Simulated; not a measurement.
# CoO at fixed geometry

The system is CoO, a known structure type filled with other elements, at an estimated volume. Wanted, at the geometry given: its forces and stress, its levels, and how its atoms share the electrons.

All numbers below are computed with an electronic-structure code (DFT, r2SCAN, no spin polarisation, plane waves, PAW).

## Step 1: The structure

It takes space group Pm-3m (No. 221, cubic). The conventional cell has a = 2.651 Å, b = 2.651 Å, c = 2.651 Å, α = 90.00°, β = 90.00°, γ = 90.00°. Co (site symmetry m-3m) is surrounded by 8 O at 2.30 Å. Around O (site symmetry m-3m) lie 8 Co at 2.30 Å.

Structure file:

```
CELL_PARAMETERS angstrom
2.65146 0.00000 0.00000
0.00000 2.65146 0.00000
0.00000 0.00000 2.65146
ATOMIC_POSITIONS crystal
Co 0.00000 0.00000 0.00000
O 0.50000 0.50000 0.50000
```

Its first density is an earlier solution for the same cell, read from a checkpoint.

## Step 2: Self-consistent run

Input file input.yaml:

```yaml
crystal:
  lattice:
    - [2.651465, 0.0, 0.0]
    - [0.0, 2.651465, 0.0]
    - [0.0, 0.0, 2.651465]
  atoms:
    - { symbol: Co, position: [0.0, 0.0, 0.0] }
    - { symbol: O, position: [0.5, 0.5, 0.5] }
  symmetry: { tolerance: 0.0003 }
kpoints:
  mp_grid: { grid: [13, 13, 13], shift: [0, 0, 0] }
  band_path:
    path:
      - [0.0, 0.0, 0.0]
      - [0.0, 0.5, 0.0]
      - [0.5, 0.5, 0.0]
      - [0.0, 0.0, 0.0]
      - [0.5, 0.5, 0.5]
      - [0.0, 0.5, 0.0]
      - [0.5, 0.5, 0.5]
      - [0.5, 0.5, 0.0]
    npoints: 8
magnetization:
  spin_polarized: false
scf:
  occupations: { method: fermi_dirac, width: 0.0175 }
  lower_state_search: "off"
  max_iter: 200
hamiltonian:
  pseudopotentials: { kind: paw }
  xc: r2scan
basis:
  ecutwfc: 500
  fft_grid_basis: typed
output:
  forces: true
  stress: true
  eigenvalues: true
  bader: true
  populations: true
  elf: true
  write_potential: true
  volumetric_format: npy
  dos:
    e_range: [-12, 8]
    de: 0.05
    projected: { site_lists: { Co: [Co], O: [O] } }
checkpoint:
  read: saved_state
```

What does the calculation give? Wanted: largest force; pressure; character; Bader charges.

As calculated:

```
                                                 quantity                value
                                            largest force           0.000 eV/Å
                                                 pressure            -27.6 GPa
           formation energy (elements from separate runs)         0.28 eV/atom
                                                character                metal
density of states, mean within 0.25 eV of the Fermi level  4.5 per eV per cell
                                            Bader charges  Co +1.02, O -1.02 e
```

The cell is metallic; within 0.25 eV of the Fermi level the density of states averages 4.5 per eV per cell, mostly Co d (84 %) and O p (14 %). Semilocal functionals often make such open-shell compounds metallic where a U or a hybrid opens a gap. By Bader's partition Co gives up most (+1.02 e) and O takes most (-1.02 e). At -27.6 GPa the cell is stretched and would shrink. Set against separate runs on the elements (Co hcp, O2 molecule), it forms at 0.28 eV per atom, so at this geometry and without moments it is not bound against them.

Keep in mind: an odd count of electrons without spin polarisation forces a partly filled band; a 3d oxide or halide that comes out metallic without a U or exact exchange, which may be an insulator in nature; no spin polarisation, so a magnetic state may lie lower.

Timing: the run behind this (2 atoms in its input) took 14 s (wall time) on one thread (processor not recorded). The program was a development build.
